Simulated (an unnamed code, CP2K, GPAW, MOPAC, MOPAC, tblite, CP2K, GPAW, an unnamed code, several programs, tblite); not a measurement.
# MgSe: cheap methods against density-functional theory

Aim: run MgSe through methods of unlike cost and see what each gets.

Computed with MOPAC, tblite, CP2K, GPAW, the unnamed code (versions at each run) (no spin polarisation, static lattice; gaps from single points on the cell relaxed beforehand with r²SCAN, unless a step's input says otherwise).

## (1) The system as given

Symmetry: F-43m, No. 216, cubic system. The conventional cell has a = 5.947 Å, b = 5.947 Å, c = 5.947 Å, α = 90.00°, β = 90.00°, γ = 90.00°. Mg (site symmetry -43m) has 4 Se at 2.58 Å as nearest neighbours. Se (site symmetry -43m) is surrounded by 4 Mg at 2.58 Å.

As a file:

```
CELL_PARAMETERS angstrom
0.00000 2.97354 2.97354
2.97354 0.00000 2.97354
2.97354 2.97354 0.00000
ATOMIC_POSITIONS crystal
Mg 0.00000 0.00000 0.00000
Se 0.25000 0.25000 0.25000
```

The structure type (zincblende) is imposed and need not be the compound's stable one.

## (2) PM6 (semi-empirical, MOPAC 23.2.5)

The gap of PM6 and PM7 is a difference of Hartree-Fock-like orbital energies, with no screening; it often comes out too large, and it hangs on the parameters.

run.mop

```
PM6 1SCF GRADIENTS AUX(PRECISION=6) THREADS=1
crystal as a cluster of 2x2x2 conventional cells

Mg 8.920624 1 0.000000 1 -8.920624 1
Se 10.407395 1 1.486771 1 -7.433854 1
Mg 2.973541 1 0.000000 1 -8.920624 1
Se 4.460312 1 1.486771 1 -7.433854 1
Mg 5.947083 1 2.973541 1 -8.920624 1
Se 7.433854 1 4.460312 1 -7.433854 1
Mg 8.920624 1 5.947083 1 -8.920624 1
Se 10.407395 1 7.433854 1 -7.433854 1
Mg 5.947083 1 0.000000 1 -5.947083 1
Se 7.433854 1 1.486771 1 -4.460312 1
Mg 8.920624 1 2.973541 1 -5.947083 1
Se 10.407395 1 4.460312 1 -4.460312 1
Mg 8.920624 1 0.000000 1 -2.973541 1
Se 10.407395 1 1.486771 1 -1.486771 1
Mg 0.000000 1 2.973541 1 -8.920624 1
Se 1.486771 1 4.460312 1 -7.433854 1
Mg 2.973541 1 5.947083 1 -8.920624 1
Se 4.460312 1 7.433854 1 -7.433854 1
Mg 5.947083 1 8.920624 1 -8.920624 1
Se 7.433854 1 10.407395 1 -7.433854 1
Mg 0.000000 1 0.000000 1 -5.947083 1
Se 1.486771 1 1.486771 1 -4.460312 1
Mg 2.973541 1 2.973541 1 -5.947083 1
Se 4.460312 1 4.460312 1 -4.460312 1
Mg 5.947083 1 5.947083 1 -5.947083 1
Se 7.433854 1 7.433854 1 -4.460312 1
Mg 8.920624 1 8.920624 1 -5.947083 1
Se 10.407395 1 10.407395 1 -4.460312 1
Mg 2.973541 1 0.000000 1 -2.973541 1
Se 4.460312 1 1.486771 1 -1.486771 1
Mg 5.947083 1 2.973541 1 -2.973541 1
Se 7.433854 1 4.460312 1 -1.486771 1
Mg 8.920624 1 5.947083 1 -2.973541 1
Se 10.407395 1 7.433854 1 -1.486771 1
Mg 5.947083 1 0.000000 1 0.000000 1
Se 7.433854 1 1.486771 1 -10.407395 1
Mg 8.920624 1 2.973541 1 0.000000 1
Se 10.407395 1 4.460312 1 -10.407395 1
Mg 0.000000 1 8.920624 1 -8.920624 1
Se 1.486771 1 10.407395 1 -7.433854 1
Mg 0.000000 1 5.947083 1 -5.947083 1
Se 1.486771 1 7.433854 1 -4.460312 1
Mg 2.973541 1 8.920624 1 -5.947083 1
Se 4.460312 1 10.407395 1 -4.460312 1
Mg 0.000000 1 2.973541 1 -2.973541 1
Se 1.486771 1 4.460312 1 -1.486771 1
Mg 2.973541 1 5.947083 1 -2.973541 1
Se 4.460312 1 7.433854 1 -1.486771 1
Mg 5.947083 1 8.920624 1 -2.973541 1
Se 7.433854 1 10.407395 1 -1.486771 1
Mg 0.000000 1 0.000000 1 0.000000 1
Se 1.486771 1 1.486771 1 -10.407395 1
Mg 2.973541 1 2.973541 1 0.000000 1
Se 4.460312 1 4.460312 1 -10.407395 1
Mg 5.947083 1 5.947083 1 0.000000 1
Se 7.433854 1 7.433854 1 -10.407395 1
Mg 8.920624 1 8.920624 1 0.000000 1
Se 10.407395 1 10.407395 1 -10.407395 1
Mg 0.000000 1 8.920624 1 -2.973541 1
Se 1.486771 1 10.407395 1 -1.486771 1
Mg 0.000000 1 5.947083 1 0.000000 1
Se 1.486771 1 7.433854 1 -10.407395 1
Mg 2.973541 1 8.920624 1 0.000000 1
Se 4.460312 1 10.407395 1 -10.407395 1
Tv 11.894166 1 0.000000 1 0.000000 1
Tv 0.000000 1 0.000000 1 -11.894166 1
Tv 0.000000 1 11.894166 1 0.000000 1
```

Started as:

```bash
$ mopac run.mop
```

Output (excerpt; [...] marks lines left out):

```text
[...]
           Empirical Formula: Mg32 Se32  =    64 atoms
[...]
     SCF FIELD WAS ACHIEVED
[...]
                                                       MOPAC v23.2.5 Linux
          FINAL HEAT OF FORMATION =        403.73873 KCAL/MOL =    1689.24285 KJ/MOL
          H.o.F. per unit cell    =         12.61684 KCAL, for 32 unit cells, unit cell = Mg1 Se1
          GRADIENT NORM           =        563.73848          =       70.46731 PER ATOM
          IONIZATION POTENTIAL    =          9.132601 EV
          HOMO LUMO ENERGIES (EV) =         -9.133 -6.723
          NO. OF FILLED LEVELS    =        128
          MOLECULAR WEIGHT        =       3304.4800         POINT GROUP:  C3v
          VOLUME OF UNIT CELL     =       1682.682 CUBIC ANGSTROMS
          DENSITY                 =          3.261 GRAMS/CC
                              A   =         11.894 ANGSTROMS
                              B   =         11.894 ANGSTROMS
                              C   =         11.894 ANGSTROMS
[...]
                             CARTESIAN COORDINATES
   1   Mg        8.920624000     0.000000000    -8.920624000
   2   Se       10.407395000     1.486771000    -7.433854000
   3   Mg        2.973541000     0.000000000    -8.920624000
   4   Se        4.460312000     1.486771000    -7.433854000
   5   Mg        5.947083000     2.973541000    -8.920624000
   6   Se        7.433854000     4.460312000    -7.433854000
   7   Mg        8.920624000     5.947083000    -8.920624000
   8   Se       10.407395000     7.433854000    -7.433854000
   9   Mg        5.947083000     0.000000000    -5.947083000
  10   Se        7.433854000     1.486771000    -4.460312000
  11   Mg        8.920624000     2.973541000    -5.947083000
  12   Se       10.407395000     4.460312000    -4.460312000
  13   Mg        8.920624000     0.000000000    -2.973541000
[...]
              NET ATOMIC CHARGES AND DIPOLE CONTRIBUTIONS
  ATOM NO.   TYPE          CHARGE      No. of ELECS.   s-Pop       p-Pop
    1         Mg           0.637304        1.3627     0.97957     0.38313
    2         Se          -0.636048        6.6360     1.99122     4.64483
    3         Mg           0.637260        1.3627     0.97961     0.38312
    4         Se          -0.635862        6.6359     1.99122     4.64465
    5         Mg           0.637119        1.3629     0.97970     0.38318
    6         Se          -0.635858        6.6359     1.99122     4.64464
    7         Mg           0.637246        1.3628     0.97964     0.38312
    8         Se          -0.636596        6.6366     1.99122     4.64538
    9         Mg           0.636390        1.3636     0.97996     0.38365
   10         Se          -0.634886        6.6349     1.99122     4.64367
   11         Mg           0.636442        1.3636     0.97994     0.38362
   12         Se          -0.635793        6.6358     1.99122     4.64458
[...]
 * JOB ENDED NORMALLY *
[...]
```

Gap 2.41 eV. The 64 atoms of the cluster fold only a few k-points onto the zone centre, so gap and energy may not be converged in the cluster's size.

## (3) GFN1-xTB (tight binding, tblite 0.8.0)

run.py

```python
import json
from ase import Atoms
from ase.build import make_supercell
from ase.units import Bohr, GPa, Hartree
from tblite.interface import Calculator

atoms = Atoms(['Mg', 'Se'],
              cell=[[0.0, 2.973541, 2.973541], [2.973541, 0.0, 2.973541], [2.973541, 2.973541, 0.0]],
              scaled_positions=[[-0.0, 0.0, 0.0], [0.25, 0.25, 0.25]],
              pbc=True)
cluster = make_supercell(atoms, [[-2, 2, 2], [-2, -2, 2], [2, -2, 2]])
calc = Calculator('GFN1-xTB', cluster.numbers, cluster.positions / Bohr, lattice=cluster.cell[:] / Bohr, periodic=cluster.pbc)
calc.set('temperature', 0.02 / Hartree)
calc.set('max-iter', 150)
res = calc.singlepoint()
levels = res.get('orbital-energies') * Hartree
nv = round(res.get('orbital-occupations').sum() / 2)
cells = len(cluster) // len(atoms)
out = {'energy_per_cell': res.get('energy') * Hartree / cells, 'homo': levels[nv - 1], 'lumo': levels[nv],
       'stress': (-res.get('virial') * Hartree / cluster.get_volume() / GPa).tolist(), 'charges': res.get('charges')[:len(atoms)].tolist(), 'electrons': 2 * nv / cells}
json.dump(out, open('results.json', 'w'))
for key, value in out.items():
    print(key, value)
```

Started as:

```bash
$ python run.py
```

Output:

```text
------------------------------------------------------------
  cycle        total energy    energy error   density error
------------------------------------------------------------
      1     -132.1391818795  -1.3187039E+02   7.5808391E-01
      2     -133.3686268777  -1.2294450E+00   2.9800831E-01
      3     -133.4268337126  -5.8206835E-02   2.3365735E-01
      4     -133.5320013825  -1.0516767E-01   4.3306616E-02
      5     -133.5474182342  -1.5416852E-02   5.2246613E-03
      6     -133.5476170816  -1.9884744E-04   1.3754433E-03
      7     -133.5476183615  -1.2798163E-06   1.4463573E-03
      8     -133.5476317983  -1.3436849E-05   7.6913380E-04
      9     -133.5476366436  -4.8452894E-06   2.2396760E-04
     10     -133.5476370971  -4.5350473E-07   1.7025284E-05
------------------------------------------------------------

energy_per_cell -113.5630095528498
homo -9.515934370510267
lumo -9.515934370510221
stress [[-1.7056007941361997, -7.23990831454778e-07, 7.239908968064988e-07], [-7.239908316536104e-07, -1.7056007941363258, 7.239907357191946e-07], [7.239908970323651e-07, 7.239907355490388e-07, -1.7056007941363007]]
charges [0.2651176688488086, -0.26511647789242315]
electrons 8.0
```

No gap; pressure -1.7 GPa. The 64 atoms of the cluster fold only a few k-points onto the zone centre, so gap and energy may not be converged in the cluster's size.

Further single points at scaled volumes (the reference cell, shape and fractional coordinates held; logs not shown):

```csv
volume (Å³/atom),"energy (meV/atom, from the lowest)"
23.14,24.9
24.71,0.0
26.29,5.2
27.87,31.2
29.45,72.0
```

A third-order Birch-Murnaghan fit gives V₀ = 25.17 Å³ an atom and B₀ = 43 GPa, with shape and fractional coordinates held.

## (4) GFN2-xTB (tight binding, tblite 0.8.0)

run.py

```python
import json
from ase import Atoms
from ase.build import make_supercell
from ase.units import Bohr, GPa, Hartree
from tblite.interface import Calculator

atoms = Atoms(['Mg', 'Se'],
              cell=[[0.0, 2.973541, 2.973541], [2.973541, 0.0, 2.973541], [2.973541, 2.973541, 0.0]],
              scaled_positions=[[-0.0, 0.0, 0.0], [0.25, 0.25, 0.25]],
              pbc=True)
cluster = make_supercell(atoms, [[-2, 2, 2], [-2, -2, 2], [2, -2, 2]])
calc = Calculator('GFN2-xTB', cluster.numbers, cluster.positions / Bohr, lattice=cluster.cell[:] / Bohr, periodic=cluster.pbc)
calc.set('temperature', 0.02 / Hartree)
calc.set('max-iter', 150)
res = calc.singlepoint()
levels = res.get('orbital-energies') * Hartree
nv = round(res.get('orbital-occupations').sum() / 2)
cells = len(cluster) // len(atoms)
out = {'energy_per_cell': res.get('energy') * Hartree / cells, 'homo': levels[nv - 1], 'lumo': levels[nv],
       'stress': (-res.get('virial') * Hartree / cluster.get_volume() / GPa).tolist(), 'charges': res.get('charges')[:len(atoms)].tolist(), 'electrons': 2 * nv / cells}
json.dump(out, open('results.json', 'w'))
for key, value in out.items():
    print(key, value)
```

Started as:

```bash
$ python run.py
```

Output:

```text
------------------------------------------------------------
  cycle        total energy    energy error   density error
------------------------------------------------------------
      1     -111.6463347161  -1.1188620E+02   4.8788481E-01
      2     -120.8369445207  -9.1906098E+00   1.9156769E-01
      3     -122.7462628606  -1.9093183E+00   6.0031904E-02
      4     -123.0143733749  -2.6811051E-01   3.4585998E-02
      5     -121.1434468110   1.8709266E+00   1.3976017E-01
      6     -122.9989574291  -1.8555106E+00   3.6549412E-02
      7     -123.1345173653  -1.3555994E-01   9.9997197E-03
      8     -123.1339182375   5.9912778E-04   1.0346861E-02
      9     -123.1430335699  -9.1153325E-03   4.8953921E-03
     10     -123.1445643886  -1.5308186E-03   3.0213525E-03
     11     -123.1454818164  -9.1742781E-04   1.2278914E-04
     12     -123.1454694007   1.2415653E-05   3.5835362E-04
     13     -123.1454822518  -1.2851099E-05   8.8516629E-05
     14     -123.1454829648  -7.1301980E-07   2.8855153E-05
     15     -123.1454796389   3.3259112E-06   1.7894689E-04
     16     -123.1454809367  -1.2977836E-06   1.4086683E-04
     17     -123.1454829784  -2.0417275E-06   2.5329307E-05
     18     -123.1454830464  -6.7971499E-08   1.4234658E-06
------------------------------------------------------------

energy_per_cell -104.71747738540118
homo -12.19491860823105
lumo -9.687930837441483
stress [[0.1437390455752367, -1.2621812458217192e-05, 1.2621813529260665e-05], [-1.2621812458078956e-05, 0.1437390455751881, 1.2621813153382007e-05], [1.2621813529225702e-05, 1.2621813153333156e-05, 0.14373904557515885]]
charges [0.632850860347324, -0.6328485746181655]
electrons 8.0
```

Gap 2.51 eV; pressure 0.1 GPa. The 64 atoms of the cluster fold only a few k-points onto the zone centre, so gap and energy may not be converged in the cluster's size.

Further single points at scaled volumes (the reference cell, shape and fractional coordinates held; logs not shown):

```csv
volume (Å³/atom),"energy (meV/atom, from the lowest)"
23.14,56.1
24.71,13.2
26.29,0.0
27.87,7.4
29.45,28.2
```

A third-order Birch-Murnaghan fit gives V₀ = 26.42 Å³ an atom and B₀ = 33 GPa, with shape and fractional coordinates held.

## (5) PBE/single-zeta (small basis, GPAW 26.7.0)

A small atomic basis brings errors of its own in gap and pressure, and the grid adds noise to the pressure.

run.py

```python
import json
from ase import Atoms
from gpaw import GPAW, PW, FermiDirac

atoms = Atoms(['Mg', 'Se'],
              cell=[[0.0, 2.973541, 2.973541], [2.973541, 0.0, 2.973541], [2.973541, 2.973541, 0.0]],
              scaled_positions=[[-0.0, 0.0, 0.0], [0.25, 0.25, 0.25]],
              pbc=True)
calc = GPAW(mode='lcao', basis='sz(dzp)', h=0.2, xc='PBE', kpts={'size': (6, 6, 6), 'gamma': True},
            occupations=FermiDirac(0.02), maxiter=100, legacy_gpaw=True, txt='gpaw.txt')
atoms.calc = calc
res = {'energy': atoms.get_potential_energy(force_consistent=True)}
res['electrons'] = calc.get_number_of_electrons()
res['k'] = calc.get_ibz_k_points().tolist()
res['levels'] = [calc.get_eigenvalues(kpt=i).tolist() for i in range(len(res['k']))]
points = [[0.0, 0.0, 0.0], [-0.5, -0.5, 0.0], [-0.375, -0.375, 0.25], [-0.375, 0.0, 0.375], [0.0, 0.0, 0.5], [-0.5, -0.25, 0.25]]
bands = calc.fixed_density(kpts=points, symmetry='off', txt='bands.txt')
res['points'] = [bands.get_eigenvalues(kpt=i).tolist() for i in range(len(points))]
json.dump(res, open('results.json', 'w'))
print('free energy (eV):', round(res['energy'], 5))
```

Started as:

```bash
$ python run.py
```

Output (excerpt; [...] marks lines left out):

```text
[...]
    cutoffs:
[...]
  Total Charge: 0.000000
[...]
Number of atoms: 2
[...]
Number of bands in calculation: 12
Number of valence electrons: 16
[...]
iter:   1    -6.646253        c
[...]
iter:   7    -6.537400c       c -4.33c
Converged after 7 iterations.
Dipole moment: (-3.857964, -3.857964, -3.857964) |e|*Ang
Energy contributions relative to reference atoms: (reference = -71553.177019)
Kinetic:        +16.059012
Potential:      -14.242074
External:        +0.000000
XC:              -8.523742
Entropy (-ST):   -0.000000
Local:           +0.169404
SIC:             +0.000000
--------------------------
Free energy:     -6.537400
Extrapolated:    -6.537400
[...]
 Kpt  Band  Eigenvalues  Occupancy
  0     6      2.20145    2.00000
  0     7      2.20145    2.00000
  0     8      4.63817    0.00000
  0     9      9.89890    0.00000
  1     6      1.81261    2.00000
  1     7      1.81612    2.00000
  1     8      6.24130    0.00000
  1     9      8.85543    0.00000
Fermi level: 3.09811
Gap: 2.437 eV
Transition (v -> c):
  (s=0, k=0, n=7, [0.00, 0.00, 0.00]) -> (s=0, k=0, n=8, [0.00, 0.00, 0.00])
No difference between direct/indirect transitions
free energy (eV): -6.5374
```

Gap 2.44 eV.

## (6) coarse PBE (low cutoff and mesh, the unnamed code)

input.yaml

```yaml
crystal:
  lattice:
    - [0.0, 2.9735414852, 2.9735414852]
    - [2.9735414852, 0.0, 2.9735414852]
    - [2.9735414852, 2.9735414852, 0.0]
  atoms:
    - { symbol: Mg, position: [0.0, 0.0, 0.0] }
    - { symbol: Se, position: [0.25, 0.25, 0.25] }
kpoints:
  mp_grid: { grid: [4, 4, 4] }
  band_path:
    path:
      - [0.0, 0.0, 0.0]
      - [-0.5, -0.5, 0.0]
      - [-0.375, -0.375, 0.25]
      - [-0.375, 0.0, 0.375]
      - [0.0, 0.0, 0.5]
      - [-0.5, -0.25, 0.25]
    npoints: 1
hamiltonian:
  xc: pbe
scf:
  occupations: { method: fermi_dirac, width: 0.02 }
  n_extra_bands: 4
output:
  forces: true
  stress: true
  eigenvalues: true
basis:
  ecutwfc: 260
```

Started as:

```bash
$ dft run input.yaml --threads 2 --pin off --max-ram 2764MiB --backend cpu --events-out ev --progress --plain --runs-dir out
```

Output (excerpt; [...] marks lines left out):

```text
Warning: basis.ecutwfc = 260 eV is below the records' recommended 420 eV, and the density's cutoff is lower with it unless basis.ecutrho_ratio is high enough to keep the records' density cutoff: compare with a run at a higher cutoff
Warning: RAYON_NUM_THREADS=2 ignored (pool sized by the plan → 2); use --threads N
scf.n_extra_bands = 4 over 13 filled bands (N_el = 26.0): the run solves 17 bands
[...]
Pseudopotentials: kind: paw
Pseudopotential: Mg, paw, valence charge 10, recommended cutoff 420 eV (normal), Mg.paw
Pseudopotential: Se, paw, valence charge 16, recommended cutoff 420 eV (normal), Se.paw
Functional definition: PBE
[...]
Crystal: 2 atoms, lattice volume = 52.584 Å³
Basis set: ecut = 260 eV, 531 PW (Γ), exchange–correlation on 48×48×48 points (8 copies of the dense FFT grid, shifted against one another)
Bands: 17, of which v1, the nominal top of the filled ones, is band 13 counted from 1 (12 counted from 0)
Symmetry: 24 space group operations
Space group: F-43m (ITA 216), of the structure as read, at distance tolerance 3.7e-5 Å
k-points: 8 of 64 (time reversal used)
[...]
SCF iter   1: F=—  HF=-7395.010482 eV  |F-HF|=—  |Δ(HF+E_count)|=         —  Δρ=3.11e-3  dr2=9.95e-4  ethr=1.77e-3  ⟨swp⟩=6.0  Hψ=608  notcnv=0
[...]
SCF iter   6: F=-7394.985188 eV  HF=-7394.985188 eV  |F-HF|=4.87e-9  |Δ(HF+E_count)|=   5.44e-8  Δρ=3.15e-6  dr2=2.90e-9  ethr=3.85e-10  ⟨swp⟩=4.9  Hψ=530  notcnv=0
[...]
NSCF: frozen V_eff on 6 k-points
SCF converged after 6 iterations
Free energy (F): -7394.985188 eV
[...]
E sigma→0 (E₀):  -7394.985188 eV
Fermi energy:    5.492861 eV
[...]
--- Forces (eV/Å), atoms counted from 1 ---
  atom   1  Mg     0.00000000    -0.00000000    -0.00000000
  atom   2  Se    -0.00000000     0.00000000    -0.00000000
[...]
--- Stress (GPa, compression-positive) ---
        1.375816       0.000000      -0.000000
        0.000000       1.375816       0.000000
        0.000000       0.000000       1.375816
  P = ⅓ Tr σ = 1.3758 GPa (13.758 kbar)
--- Band table (eV; the first three rows and the last of 8) ---
  k-point 0: bands = ["-70.3690", "-41.9341", "-41.9341", "-41.9341", "-41.9257", "-41.9257", "-37.1266", "-37.1266", "-37.1266", "-7.4455", "4.1655", "4.1655", "4.1655", "6.7983", "11.3150", "11.3150", "11.3150"]
[...]
```

It took 0.56 s on 2 threads of Arm Neoverse V1, shared host; peak memory 0.26 GiB.

Gap 2.63 eV; pressure 1.4 GPa.

Further single points at scaled volumes (the reference cell, shape and fractional coordinates held; logs not shown):

```csv
volume (Å³/atom),"energy (meV/atom, from the lowest)"
24.19,49.8
25.24,26.4
26.29,14.6
27.34,0.0
28.40,15.5
29.45,39.4
```

No fit is made from these points.

## (7) PBE (plane waves, the unnamed code)

Changes to input.yaml since step 6:

```diff
@@ -9,3 +9,3 @@
 kpoints:
-  mp_grid: { grid: [4, 4, 4] }
+  mp_grid: { grid: [8, 8, 8] }
   band_path:
@@ -22,3 +22,3 @@
 scf:
-  occupations: { method: fermi_dirac, width: 0.02 }
+  occupations: { method: fixed }
   n_extra_bands: 4
@@ -28,3 +28 @@
   eigenvalues: true
-basis:
-  ecutwfc: 260
```

Started as:

```bash
$ dft run input.yaml --threads 2 --pin off --max-ram 2764MiB --backend cpu --events-out ev --progress --plain --runs-dir out
```

Output (excerpt; [...] marks lines left out):

```text
Warning: RAYON_NUM_THREADS=2 ignored (pool sized by the plan → 2); use --threads N
scf.n_extra_bands = 4 over 13 filled bands (N_el = 26.0): the run solves 17 bands
[...]
[... 4 set-up lines as earlier in the session ...]
[...]
Crystal: 2 atoms, lattice volume = 52.584 Å³
Basis set: ecut = 420 eV, 965 PW (Γ), exchange–correlation on 60×60×60 points (8 copies of the dense FFT grid, shifted against one another)
Bands: 17, of which v1, the nominal top of the filled ones, is band 13 counted from 1 (12 counted from 0)
[... 2 set-up lines as earlier in the session ...]
k-points: 29 of 512 (time reversal used)
[...]
SCF iter   1: F=—  HF=-7395.388553 eV  |F-HF|=—  |Δ(HF+E_count)|=         —  Δρ=5.61e-4  dr2=1.79e-4  ethr=1.77e-3  ⟨swp⟩=5.0  Hψ=2133  notcnv=0  defer=52
[...]
SCF iter   6: F=-7395.387911 eV  HF=-7395.387911 eV  |F-HF|=2.18e-9  |Δ(HF+E_count)|=   3.36e-8  Δρ=2.69e-6  dr2=2.75e-9  ethr=1.55e-10  ⟨swp⟩=5.2  Hψ=2373  notcnv=0
[...]
NSCF: frozen V_eff on 6 k-points
SCF converged after 6 iterations
Free energy (F): -7395.387911 eV
[...]
E sigma→0 (E₀):  -7395.387911 eV
Fermi energy:    4.162977 eV
[...]
--- Forces (eV/Å), atoms counted from 1 ---
  atom   1  Mg     0.00000000    -0.00000000    -0.00000000
  atom   2  Se    -0.00000000     0.00000000     0.00000000
[...]
--- Stress (GPa, compression-positive) ---
        1.142478       0.000000      -0.000000
       -0.000000       1.142478       0.000000
       -0.000000       0.000000       1.142478
  P = ⅓ Tr σ = 1.1425 GPa (11.425 kbar)
--- Band table (eV; the first three rows and the last of 29) ---
  k-point 0: bands = ["-70.2053", "-41.3483", "-41.3483", "-41.3483", "-41.3439", "-41.3439", "-36.9593", "-36.9593", "-36.9593", "-7.4414", "4.1630", "4.1630", "4.1630", "6.8096", "11.2949", "11.2949", "11.2949"]
[...]
```

Run time: 1.7 s. Hardware: 2 threads of Arm Neoverse V1, shared host; peak memory 0.3 GiB.

Gap 2.65 eV; pressure 1.1 GPa.

An earlier relaxation at this level, not shown, gives 26.93 Å³ an atom.

Further single points at scaled volumes (its own cell, shape and fractional coordinates held; logs not shown):

```csv
volume (Å³/atom),"energy (meV/atom, from the lowest)"
25.32,15.2
26.13,3.6
26.93,0.0
27.74,3.2
28.55,12.3
```

A third-order Birch-Murnaghan fit gives V₀ = 26.94 Å³ an atom and B₀ = 45 GPa, with shape and fractional coordinates held.

(Part 1 of 2 ends here.)
